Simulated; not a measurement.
# CrCdF6: the cost of one run

Computed with an electronic-structure code (DFT PBE, scalar-relativistic, plane waves, PAW, unless a step's input says otherwise).

## 1. The system as given

Symmetry: R-3m, No. 166, trigonal system. The conventional cell has a = 7.142 Å, b = 7.142 Å, c = 7.028 Å, α = 90.00°, β = 90.00°, γ = 120.00°. Cr (site symmetry -3m) has 12 F at 2.73 to 2.82 Å as nearest neighbours. Around Cd (site symmetry -3m) lie 6 F at 1.76 Å. Around F (site symmetry m) lie 1 Cd at 1.76 Å.

Structure file:

```
Cr Cd F
1.0
     3.57082    2.06161    2.34266
    -3.57082    2.06161    2.34266
     0.00000   -4.12322    2.34266
Cr Cd F
1 1 6
Direct
  0.50000 0.50000 0.50000
  0.00000 0.00000 0.00000
  0.26500 0.26500 0.92600
  0.92600 0.26500 0.26500
  0.26500 0.92600 0.26500
  0.07400 0.73500 0.73500
  0.73500 0.73500 0.07400
  0.73500 0.07400 0.73500
```

(A quick probe on a coarse mesh, which set the mesh and smearing, is not shown.)

## 3. Coarse relaxation

The input, input.yaml:

```yaml
crystal:
  lattice:
    - [3.570817346, 2.061612356, 2.3426638858]
    - [-3.570817346, 2.061612356, 2.3426638858]
    - [0.0, -4.1232247119, 2.3426638858]
  atoms:
    - { symbol: Cr, position: [0.5, 0.5, 0.5], spin: 4.28 }
    - { symbol: Cd, position: [0.0, 0.0, 0.0], spin: -0.27 }
    - { symbol: F, position: [0.265, 0.265, 0.926] }
    - { symbol: F, position: [0.926, 0.265, 0.265] }
    - { symbol: F, position: [0.265, 0.926, 0.265] }
    - { symbol: F, position: [0.074, 0.735, 0.735] }
    - { symbol: F, position: [0.735, 0.735, 0.074] }
    - { symbol: F, position: [0.735, 0.074, 0.735] }
basis:
  ecutwfc: 420
kpoints:
  mp_grid: { grid: [6, 6, 6] }
hamiltonian:
  xc: pbe
scf:
  occupations: { method: gaussian, width: 0.1 }
  lower_state_search: "off"
output:
  forces: true
  stress: true
  eigenvalues: true
  populations: true
magnetization:
  spin_polarized: true
relax:
  adjacent_minimum: "off"
  f_tol: 0.04
  max_steps: 70
  cell: { stress_tol: 0.4 }
```

Started as:

```bash
$ dft run input.yaml --threads 1 --pin off --max-ram 2560MiB --backend cpu --events-out ev --progress --plain --runs-dir out
```

Q: Estimate wall time and peak memory on 1 thread of AMD EPYC 7R13 (Zen 3), shared host.

About 6.4 min, with a peak of 0.61 GiB.
